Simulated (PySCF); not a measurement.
# C₇H₇Cl: runs on many settings, sound and unsound

Which settings matter for C₇H₇Cl (`C#C/C=C/C/C=C/Cl`), and how do bad ones show?

Programs: PySCF 2.14.0, with density-fitted response routines of our own. Each step states its level of theory. These are calculated values for one molecule in the gas phase, unless marked as measured. Atoms count from 0, in the outputs and in this text.

## (1) The starting structure

15 atoms, charge 0, multiplicity 1; geometry from: GFN2-xTB.

Bonds of the start (Å): C0–C1 1.20, C1–C2 1.41, C2–C3 1.33, C3–C4 1.50, C4–C5 1.50, C5–C6 1.32, C6–Cl7 1.72, C0–H8 1.05, C2–H9 1.08, C3–H10 1.08, C4–H11 1.09, C4–H12 1.09, C5–H13 1.08, C6–H14 1.08.

## (2) NMR shieldings: PBE0/pcSseg-1

Job settings and geometry (Å):

```
{"job": {"kind": "nmr", "xc": "PBE0", "basis": "pcSseg-1"}, "charge": 0, "multiplicity": 1}
C      3.894520     0.833603     0.472374
C      2.859712     0.372956     0.072878
C      1.659514    -0.177708    -0.419934
C      0.539335    -0.255465     0.294656
C     -0.741130    -0.841030    -0.217178
C     -1.809631     0.211230    -0.247171
C     -2.899679     0.158825     0.497095
Cl    -4.109440     1.385709     0.470907
H      4.795756     1.238748     0.824168
H      1.701928    -0.554055    -1.435407
H      0.509750     0.130176     1.304667
H     -1.056592    -1.660588     0.433829
H     -0.590317    -1.233014    -1.226286
H     -1.632331     1.051228    -0.903573
H     -3.125808    -0.652624     1.172163
```

Method: GIAO PBE0/pcSseg-1 NMR shielding, non-relativistic, gas phase.

Started as:

```bash
OMP_NUM_THREADS=1 python probes_run.py task.json out
```

One launch serves the whole session: the jobs run in the order shown.

The program printed:

```text
coarse grid: 13568 points
cycle   1  E = -730.4142279534  dE =  1.126e+00  |g| = 3.927e-01  |ddm| = 3.774e+00
cycle   2  E = -730.4205618241  dE = -6.334e-03  |g| = 3.701e-01  |ddm| = 8.921e-01
cycle   3  E = -730.4533863675  dE = -3.282e-02  |g| = 1.094e-01  |ddm| = 4.111e-01
cycle   4  E = -730.4562276923  dE = -2.841e-03  |g| = 2.940e-02  |ddm| = 1.096e-01
cycle   5  E = -730.4564227581  dE = -1.951e-04  |g| = 9.646e-03  |ddm| = 3.218e-02
cycle   6  E = -730.4564449368  dE = -2.218e-05  |g| = 4.013e-03  |ddm| = 1.163e-02
cycle   7  E = -730.4564490031  dE = -4.066e-06  |g| = 1.021e-03  |ddm| = 3.847e-03
final grid: 127808 points
cycle   8  E = -730.5060564074  dE = -4.096e-05  |g| = 7.402e-03  |ddm| = 5.528e-02
cycle   9  E = -730.5060478971  dE =  8.510e-06  |g| = 9.107e-03  |ddm| = 1.476e-02
cycle  10  E = -730.5060682982  dE = -2.040e-05  |g| = 3.094e-03  |ddm| = 9.042e-03
cycle  11  E = -730.5060707058  dE = -2.408e-06  |g| = 4.716e-04  |ddm| = 2.421e-03
cycle  12  E = -730.5060707526  dE = -4.687e-08  |g| = 1.537e-04  |ddm| = 6.040e-04
cycle  13  E = -730.5060707582  dE = -5.535e-09  |g| = 5.724e-05  |ddm| = 1.866e-04
cycle  14  E = -730.5060707589  dE = -7.672e-10  |g| = 1.554e-05  |ddm| = 5.493e-05
converged SCF energy = -730.5060707589

GIAO shielding tensors (ppm)
atom      isotropic    diamagn.    paramagn.     s11        s22        s33       span
  0 C       98.800     257.683    -158.883     39.290     48.650    208.460    169.171
  1 C      100.589     250.998    -150.409      1.123      1.679    298.964    297.841
  2 C       69.390     258.251    -188.861    -32.654     90.244    150.579    183.233
  3 C       33.310     256.759    -223.449    -91.255     45.288    145.899    237.154
  4 C      145.028     246.395    -101.367    127.247    148.268    159.570     32.323
  5 C       47.264     254.666    -207.402    -65.038     67.541    139.289    204.327
  6 C       54.419     251.450    -197.031    -42.853     87.591    118.517    161.370
  7 Cl     742.219    1144.168    -401.948    537.339    699.291    990.028    452.688
  8 H       29.091      33.521      -4.430     25.115     25.296     36.862     11.747
  9 H       25.942      29.822      -3.880     23.195     25.322     29.311      6.116
 10 H       25.415      32.705      -7.291     21.846     24.516     29.881      8.035
 11 H       28.769      30.910      -2.142     25.162     28.789     32.355      7.194
 12 H       28.794      30.550      -1.756     25.116     28.578     32.689      7.573
 13 H       25.807      30.783      -4.976     22.636     24.367     30.419      7.782
 14 H       25.540      29.426      -3.886     21.555     26.166     28.898      7.343
```

Wall time 21 s (1 thread of Arm Neoverse V1, shared host); peak memory 0.8 GiB.

Shifts follow as δ = σ(reference) − σ, with reference shieldings (ppm) from runs at the same level and on the same kind of geometry: ¹H TMS 31.72, ¹³C TMS 186.9, ³⁵Cl HCl 950. The references are single molecules in the gas phase. Atoms listed in one row are averaged.

```tsv
atoms	environment	σ (ppm)	δ (ppm)	δ scaled to CDCl3
C3	alkene CH	33.3	153.6	148.0
C5	alkene CH	47.3	139.7	134.4
C6	alkene CH	54.4	132.5	127.4
C2	alkene CH	69.4	117.5	112.8
C0	terminal alkyne carbon	98.8	88.1	84.1
C1	alkyne carbon	100.6	86.3	82.3
C4	allylic sp3 CH2	145.0	41.9	39.0
H10	hydrogen on an alkene CH	25.41	6.30	6.05
H14	hydrogen on an alkene CH	25.54	6.18	5.93
H13	hydrogen on an alkene CH	25.81	5.91	5.68
H9	hydrogen on an alkene CH	25.94	5.77	5.55
H11, H12	hydrogen on an allylic sp3 CH2	28.78	2.94	2.87
H8	hydrogen on a terminal alkyne carbon	29.09	2.63	2.58
Cl7	chlorine bonded to C	742	208	–
```

The scaled column applies a straight-line fit of computed shieldings to shifts measured in CDCl3, with any fitted terms for Cl, Br or S neighbours (root-mean-square error 0.16 ppm for H, 1.9 ppm for C).

The run also stored atomic charges by several schemes (e):

```tsv
atoms	Mulliken	IAO	Hirshfeld	ESP fit
C0	-0.34	-0.24	-0.11	-0.44
C1	0.29	-0.02	-0.05	0.07
C2	-0.18	-0.18	-0.04	-0.24
C3	-0.13	-0.11	-0.02	-0.10
C4	-0.15	-0.26	-0.06	-0.14
C5	-0.12	-0.15	-0.05	0.00
C6	-0.12	-0.17	-0.04	-0.35
Cl7	-0.09	-0.03	-0.04	-0.06
```

Mayer bond orders: C0–C1 2.39, C1–C2 1.14, C2–C3 1.80, C3–C4 1.03, C4–C5 1.02, C5–C6 1.83, C6–Cl7 1.03.

## (3) TDDFT and polarisability: PBE0/def2-SVPD

Settings changed since step 2:

```diff
@@ -1,2 +1,2 @@
-{"job": {"kind": "nmr", "xc": "PBE0", "basis": "pcSseg-1"}, "charge": 0, "multiplicity": 1}
+{"job": {"kind": "uv", "xc": "PBE0", "basis": "def2-SVPD", "nstates": 6, "ntriplets": 2}, "charge": 0, "multiplicity": 1}
 C      3.894520     0.833603     0.472374
```

With the program's defaults for keys left out, this is: TDDFT PBE0/def2-SVPD, vertical, gas phase, core orbitals frozen in the response.

The program printed:

```text
coarse grid: 13568 points
cycle   1  E = -730.1081342659  dE =  1.056e+00  |g| = 3.701e-01  |ddm| = 1.279e+01
cycle   2  E = -730.1134783857  dE = -5.344e-03  |g| = 3.503e-01  |ddm| = 2.710e+00
cycle   3  E = -730.1445209936  dE = -3.104e-02  |g| = 1.050e-01  |ddm| = 1.063e+00
cycle   4  E = -730.1471882976  dE = -2.667e-03  |g| = 2.892e-02  |ddm| = 2.576e-01
cycle   5  E = -730.1473841079  dE = -1.958e-04  |g| = 1.031e-02  |ddm| = 1.038e-01
cycle   6  E = -730.1474112747  dE = -2.717e-05  |g| = 3.919e-03  |ddm| = 2.658e-02
cycle   7  E = -730.1474151644  dE = -3.890e-06  |g| = 1.066e-03  |ddm| = 8.198e-03
final grid: 127808 points
cycle   8  E = -730.2364141992  dE = -3.844e-05  |g| = 6.723e-03  |ddm| = 1.837e-01
cycle   9  E = -730.2364058105  dE =  8.389e-06  |g| = 8.754e-03  |ddm| = 4.337e-02
cycle  10  E = -730.2364251601  dE = -1.935e-05  |g| = 2.856e-03  |ddm| = 1.942e-02
cycle  11  E = -730.2364272767  dE = -2.117e-06  |g| = 3.287e-04  |ddm| = 5.556e-03
cycle  12  E = -730.2364273029  dE = -2.621e-08  |g| = 1.147e-04  |ddm| = 1.014e-03
cycle  13  E = -730.2364273062  dE = -3.269e-09  |g| = 4.006e-05  |ddm| = 3.525e-04
cycle  14  E = -730.2364273066  dE = -3.706e-10  |g| = 1.420e-05  |ddm| = 8.863e-05
converged SCF energy = -730.2364273066

Static polarisability (au): isotropic 105.477, principal 71.562 80.582 164.289

Singlet excitations
state   eV       nm        f      main configurations
  1   5.2432    236.5   0.39897   H->L 0.69, H-1->L 0.14, H-2->L 0.12
  2   5.3544    231.6   0.12317   H-2->L 0.63, H->L 0.21, H-1->L 0.08
  3   5.6104    221.0   0.01418   H-1->L 0.71, H-2->L 0.18
  4   6.0821    203.9   0.01760   H->L+1 0.54, H->L+3 0.18
  5   6.4033    193.6   0.00632   H->L+3 0.31, H->L+1 0.27, H->L+2 0.16
  6   6.6128    187.5   0.01543   H->L+2 0.36, H-1->L+2 0.32, H->L+3 0.10

Triplet excitations (Tamm-Dancoff, eV): 3.3766 4.0701
```

Wall time 35 s (1 thread of Arm Neoverse V1, shared host); peak memory 0.89 GiB.

Frontier orbitals and where they lie:

```tsv
orbital	eV	atoms
HOMO−3	-9.00	Cl7 80 %, C6 11 %
HOMO−2	-8.14	C0 42 %, C1 40 %, C2 7 %
HOMO−1	-7.52	Cl7 27 %, C5 23 %, C6 21 %
HOMO	-7.05	C0 22 %, C3 19 %, C1 17 %
LUMO	-1.16	C3 23 %, C2 18 %, C0 13 %
LUMO+1	0.01	C6 26 %, C5 26 %, Cl7 8 %
LUMO+2	0.65	Cl7 27 %, C4 11 %, C6 10 %
```

With each of the 6 states as a Gaussian band of 0.4 eV half-width at 1/e, the curve within the window shown has maxima at 235 nm (ε 21,000) L/(mol cm). Beyond the last state computed it falls off for lack of states. The curve at chosen wavelengths:

| nm | ε (L/mol/cm) |
| --- | --- |
| 179 | 416 |
| 182 | 628 |
| 186 | 885 |
| 189 | 1020 |
| 193 | 1120 |
| 196 | 1164 |
| 200 | 1255 |
| 203 | 1432 |
| 207 | 2027 |
| 210 | 2946 |
| 214 | 5085 |
| 217 | 7451 |
| 221 | 11408 |
| 224 | 14592 |
| 228 | 18338 |
| 231 | 20255 |
| 235 | 21139 |
| 238 | 20499 |
| 242 | 18217 |
| 245 | 15806 |
| 249 | 12255 |
| 252 | 9680 |
| 256 | 6690 |
| 259 | 4882 |
| 263 | 3064 |
| 266 | 2093 |

Ground-state properties from the same run:

```tsv
property	computed
dipole moment (D)	1.48
polarisability (Å³)	15.63
HOMO–LUMO gap (eV)	5.89
−ε(HOMO) (eV)	7.05
```

## (4) TDDFT and polarisability: PBE0/def2-SVPD

Settings changed since step 3:

```diff
@@ -1,2 +1,2 @@
-{"job": {"kind": "uv", "xc": "PBE0", "basis": "def2-SVPD", "nstates": 6, "ntriplets": 2}, "charge": 0, "multiplicity": 1}
+{"job": {"kind": "uv", "xc": "PBE0", "basis": "def2-SVPD", "nstates": 6, "ntriplets": 2, "tda": true, "scf": {"conv": 1e-15, "max_cycle": 53}}, "charge": 0, "multiplicity": 1}
 C      3.894520     0.833603     0.472374
```

With the program's defaults for keys left out, this is: TDA PBE0/def2-SVPD, vertical, gas phase, core orbitals frozen in the response.

The program printed:

```text
final grid: 127808 points
cycle   1  E = -730.1980592539  dE =  1.058e+00  |g| = 3.657e-01  |ddm| = 1.280e+01
cycle   2  E = -730.2033841089  dE = -5.325e-03  |g| = 3.454e-01  |ddm| = 2.645e+00
cycle   3  E = -730.2336087296  dE = -3.022e-02  |g| = 1.035e-01  |ddm| = 1.050e+00
cycle   4  E = -730.2362039020  dE = -2.595e-03  |g| = 2.865e-02  |ddm| = 2.561e-01
cycle   5  E = -730.2363976639  dE = -1.938e-04  |g| = 9.991e-03  |ddm| = 1.018e-01
cycle   6  E = -730.2364233134  dE = -2.565e-05  |g| = 3.819e-03  |ddm| = 2.646e-02
cycle   7  E = -730.2364270431  dE = -3.730e-06  |g| = 1.019e-03  |ddm| = 8.123e-03
cycle   8  E = -730.2364272500  dE = -2.068e-07  |g| = 4.708e-04  |ddm| = 2.593e-03
cycle   9  E = -730.2364273049  dE = -5.495e-08  |g| = 7.897e-05  |ddm| = 8.546e-04
cycle  10  E = -730.2364273064  dE = -1.516e-09  |g| = 2.788e-05  |ddm| = 2.189e-04
[... 33 cycles left out ...]
cycle  44  E = -730.2364273066  dE =  2.274e-13  |g| = 1.355e-09  |ddm| = 4.582e-10
cycle  45  E = -730.2364273066  dE =  6.821e-13  |g| = 9.388e-10  |ddm| = 8.247e-10
cycle  46  E = -730.2364273066  dE =  2.728e-12  |g| = 3.623e-10  |ddm| = 1.129e-09
cycle  47  E = -730.2364273066  dE = -2.274e-12  |g| = 3.557e-10  |ddm| = 1.017e-09
cycle  48  E = -730.2364273066  dE =  1.819e-12  |g| = 7.266e-10  |ddm| = 7.605e-10
cycle  49  E = -730.2364273066  dE = -9.095e-13  |g| = 8.454e-10  |ddm| = 3.870e-10
cycle  50  E = -730.2364273066  dE = -9.095e-13  |g| = 7.385e-10  |ddm| = 4.364e-10
cycle  51  E = -730.2364273066  dE =  9.095e-13  |g| = 3.708e-10  |ddm| = 7.496e-10
cycle  52  E = -730.2364273066  dE = -9.095e-13  |g| = 1.639e-10  |ddm| = 7.612e-10
cycle  53  E = -730.2364273066  dE =  1.364e-12  |g| = 4.159e-10  |ddm| = 5.533e-10
SCF not converged, last energy = -730.2364273066
```

Run time: 64 s. Hardware: 1 thread of Arm Neoverse V1, shared host; peak memory 0.81 GiB.

Diagnosis: A threshold of 1e-15 Eh lies at the limit of double precision; the density is in effect converged (gradient 4.2e-10), but the test can't be met. The remedy is to loosen the threshold to one above the noise that the last cycles show. 

## (5) Shielding tensors: BP86/pcSseg-1

Settings changed since step 4:

```diff
@@ -1,2 +1,2 @@
-{"job": {"kind": "uv", "xc": "PBE0", "basis": "def2-SVPD", "nstates": 6, "ntriplets": 2, "tda": true, "scf": {"conv": 1e-15, "max_cycle": 53}}, "charge": 0, "multiplicity": 1}
+{"job": {"kind": "nmr", "xc": "BP86", "basis": "pcSseg-1", "pop": false}, "charge": 0, "multiplicity": 1}
 C      3.894520     0.833603     0.472374
```

With the program's defaults for keys left out, this is: GIAO BP86/pcSseg-1 NMR shielding, non-relativistic, gas phase.

The program printed:

```text
coarse grid: 13568 points
cycle   1  E = -730.8883531266  dE =  8.987e-01  |g| = 5.498e-01  |ddm| = 3.866e+00
cycle   2  E = -730.8340620288  dE =  5.429e-02  |g| = 6.997e-01  |ddm| = 1.312e+00
cycle   3  E = -730.9571246122  dE = -1.231e-01  |g| = 2.345e-01  |ddm| = 8.593e-01
cycle   4  E = -730.9720215157  dE = -1.490e-02  |g| = 4.776e-02  |ddm| = 2.451e-01
cycle   5  E = -730.9722454780  dE = -2.240e-04  |g| = 3.840e-02  |ddm| = 7.352e-02
cycle   6  E = -730.9726379224  dE = -3.924e-04  |g| = 1.058e-02  |ddm| = 3.602e-02
cycle   7  E = -730.9726628058  dE = -2.488e-05  |g| = 4.018e-03  |ddm| = 1.114e-02
cycle   8  E = -730.9726659014  dE = -3.096e-06  |g| = 1.869e-03  |ddm| = 4.112e-03
final grid: 127808 points
cycle   9  E = -731.0381295367  dE = -4.509e-05  |g| = 8.055e-03  |ddm| = 7.439e-02
cycle  10  E = -731.0380675915  dE =  6.195e-05  |g| = 1.707e-02  |ddm| = 2.020e-02
cycle  11  E = -731.0381402409  dE = -7.265e-05  |g| = 3.959e-03  |ddm| = 1.603e-02
cycle  12  E = -731.0381441168  dE = -3.876e-06  |g| = 9.354e-04  |ddm| = 3.710e-03
cycle  13  E = -731.0381442918  dE = -1.749e-07  |g| = 5.618e-04  |ddm| = 1.164e-03
cycle  14  E = -731.0381443785  dE = -8.673e-08  |g| = 1.281e-04  |ddm| = 5.048e-04
cycle  15  E = -731.0381443822  dE = -3.718e-09  |g| = 4.014e-05  |ddm| = 1.232e-04
cycle  16  E = -731.0381443826  dE = -3.984e-10  |g| = 1.137e-05  |ddm| = 4.453e-05
converged SCF energy = -731.0381443826

GIAO shielding tensors (ppm)
atom      isotropic    diamagn.    paramagn.     s11        s22        s33       span
  0 C       96.682     257.833    -161.151     38.708     47.695    203.643    164.936
  1 C       94.297     249.100    -154.804     -3.710     -2.214    288.814    292.523
  2 C       67.051     259.816    -192.765    -26.276     83.701    143.729    170.005
  3 C       31.134     256.705    -225.571    -87.209     40.982    139.629    226.838
  4 C      137.856     247.221    -109.364    118.653    141.476    153.440     34.787
  5 C       45.432     254.442    -209.010    -60.711     64.630    132.378    193.088
  6 C       50.819     251.801    -200.982    -38.332     79.907    110.882    149.214
  7 Cl     701.508    1144.370    -442.862    486.373    663.715    954.435    468.062
  8 H       29.134      33.936      -4.802     25.394     25.537     36.471     11.077
  9 H       25.956      29.866      -3.910     23.386     25.389     29.093      5.707
 10 H       25.449      33.084      -7.635     21.893     24.799     29.655      7.762
 11 H       28.675      30.827      -2.152     25.291     28.846     31.888      6.597
 12 H       28.723      30.517      -1.794     25.256     28.628     32.285      7.029
 13 H       25.875      31.098      -5.222     22.754     24.638     30.234      7.480
 14 H       25.542      29.630      -4.088     21.705     25.974     28.946      7.242
```

Run time: 30 s. Hardware: 1 thread of Arm Neoverse V1, shared host; peak memory 0.68 GiB.

This run: δ C3 151.2, C5 136.9, C6 131.5, C2 115.3, H10 6.26, H14 6.17 ppm.

## (6) TDDFT and polarisability: CAM-B3LYP/6-311G**

Settings changed since step 5:

```diff
@@ -1,2 +1,2 @@
-{"job": {"kind": "nmr", "xc": "BP86", "basis": "pcSseg-1", "pop": false}, "charge": 0, "multiplicity": 1}
+{"job": {"kind": "uv", "xc": "CAM-B3LYP", "basis": "6-311G**", "nstates": 6, "ntriplets": 0, "tda": false, "scf": {"conv": 1e-11}}, "charge": 0, "multiplicity": 1}
 C      3.894520     0.833603     0.472374
```

With the program's defaults for keys left out, this is: TDDFT CAM-B3LYP/6-311G**, vertical, gas phase, core orbitals frozen in the response.

The program printed:

```text
final grid: 127808 points
cycle   1  E = -730.9340654495  dE =  1.297e+00  |g| = 3.816e-01  |ddm| = 3.504e+00
cycle   2  E = -730.9551455348  dE = -2.108e-02  |g| = 2.896e-01  |ddm| = 7.040e-01
cycle   3  E = -730.9735593563  dE = -1.841e-02  |g| = 8.231e-02  |ddm| = 3.276e-01
cycle   4  E = -730.9750079757  dE = -1.449e-03  |g| = 3.124e-02  |ddm| = 8.154e-02
cycle   5  E = -730.9752324773  dE = -2.245e-04  |g| = 8.114e-03  |ddm| = 2.900e-02
cycle   6  E = -730.9752458951  dE = -1.342e-05  |g| = 3.818e-03  |ddm| = 9.360e-03
cycle   7  E = -730.9752494044  dE = -3.509e-06  |g| = 1.027e-03  |ddm| = 3.116e-03
cycle   8  E = -730.9752496675  dE = -2.630e-07  |g| = 3.417e-04  |ddm| = 1.023e-03
cycle   9  E = -730.9752497031  dE = -3.565e-08  |g| = 1.318e-04  |ddm| = 4.567e-04
cycle  10  E = -730.9752497078  dE = -4.649e-09  |g| = 4.091e-05  |ddm| = 1.280e-04
cycle  11  E = -730.9752497083  dE = -5.307e-10  |g| = 1.079e-05  |ddm| = 5.777e-05
cycle  12  E = -730.9752497083  dE = -3.752e-11  |g| = 3.720e-06  |ddm| = 1.860e-05
cycle  13  E = -730.9752497083  dE = -4.093e-12  |g| = 1.418e-06  |ddm| = 6.003e-06
converged SCF energy = -730.9752497083

Static polarisability (au): isotropic 90.087, principal 56.251 64.808 149.203

Singlet excitations
state   eV       nm        f      main configurations
  1   5.5738    222.4   0.15954   H-2->L 0.57, H->L 0.25, H-2->L+1 0.09
  2   5.6204    220.6   0.41299   H->L 0.62, H-2->L 0.22
  3   6.3071    196.6   0.01163   H->L+3 0.38, H->L+1 0.17, H-1->L 0.08
  4   6.3853    194.2   0.10583   H-1->L 0.75
  5   6.9273    179.0   0.01708   H-1->L+2 0.47, H->L+2 0.13, H-1->L+4 0.10
  6   7.0415    176.1   0.06598   H->L+1 0.55
```

Run time: 34 s. Hardware: 1 thread of Arm Neoverse V1, shared host; peak memory 0.94 GiB.

In short: HOMO -8.21 eV, LUMO 0.12 eV; lowest singlet 5.57 eV.

## (7) Side by side: NMR shifts

Shifts (ppm) of some atoms, chosen among heavy atoms and hydrogens apart, means over like atoms, with basis size and wall time:

```tsv
run	C3	C5	C2	C0	C4	H13	H11	functions	time
PBE0/pcSseg-1	153.6	139.7	117.5	88.1	41.9	5.91	2.94	178	21 s
BP86/pcSseg-1	151.2	136.9	115.3	85.6	44.5	5.83	3.01	178	30 s
```

## (8) Side by side: electronic excitations

Excitations and ground-state properties, with basis size and wall time:

```tsv
run	lowest singlet (eV)	brightest (eV)	f	gap (eV)	α (Å³)	μ (D)	functions	time
PBE0/def2-SVPD	5.24	5.24	0.399	5.89	15.63	1.48	223	35 s
CAM-B3LYP/6-311G**	5.57	5.62	0.413	8.32	13.35	1.59	194	34 s
```

## (9) Results

| quantity | value |
| --- | --- |
| ¹³C shifts against TMS (PBE0/pcSseg-1) | 153.6, 139.7, 132.5, 117.5, 88.1, 86.3, 41.9 ppm |
| ¹H shifts against TMS (PBE0/pcSseg-1) | 6.30, 6.18, 5.91, 5.77, 2.94, 2.63 ppm |
| ³⁵Cl shifts against HCl (PBE0/pcSseg-1) | 208 ppm |
| lowest singlet (PBE0/def2-SVPD) | 5.24 eV (236 nm), f = 0.399 |
| lowest triplet | 3.38 eV |
| range of the shift of C5 | 136.9 to 139.7 ppm |
| range of the lowest singlet | 5.24 to 5.57 eV |
| property runs in this session | 5, of which 1 failed and 0 gave unsound results |

**Reading.** Single values in the summary come from the first run of each kind that ended normally (PBE0/pcSseg-1; PBE0/def2-SVPD), which need not be the best level. At PBE0/pcSseg-1: The widest tensor belongs to Cl7: span 453 ppm, with a paramagnetic part of -402 ppm. The lowest singlet, at 5.24 eV, is HOMO→LUMO 0.69, HOMO−1→LUMO 0.14 and is bright. The lowest triplet lies 1.87 eV below the lowest singlet (triplets in Tamm-Dancoff, singlets in full TDDFT). Among the atoms with a shift in every run: In ppm, C5 moves most: its shift spreads over 2.8 ppm, from 136.9 (BP86/pcSseg-1) to 139.7 (PBE0/pcSseg-1). Part of that comes from the computed reference, which moves with the level too. The lowest singlet runs from 5.24 eV (PBE0/def2-SVPD) to 5.57 eV (CAM-B3LYP/6-311G**), while the orbital gap spans 5.89 to 8.32 eV. The lowest state need not be the same one in every run.
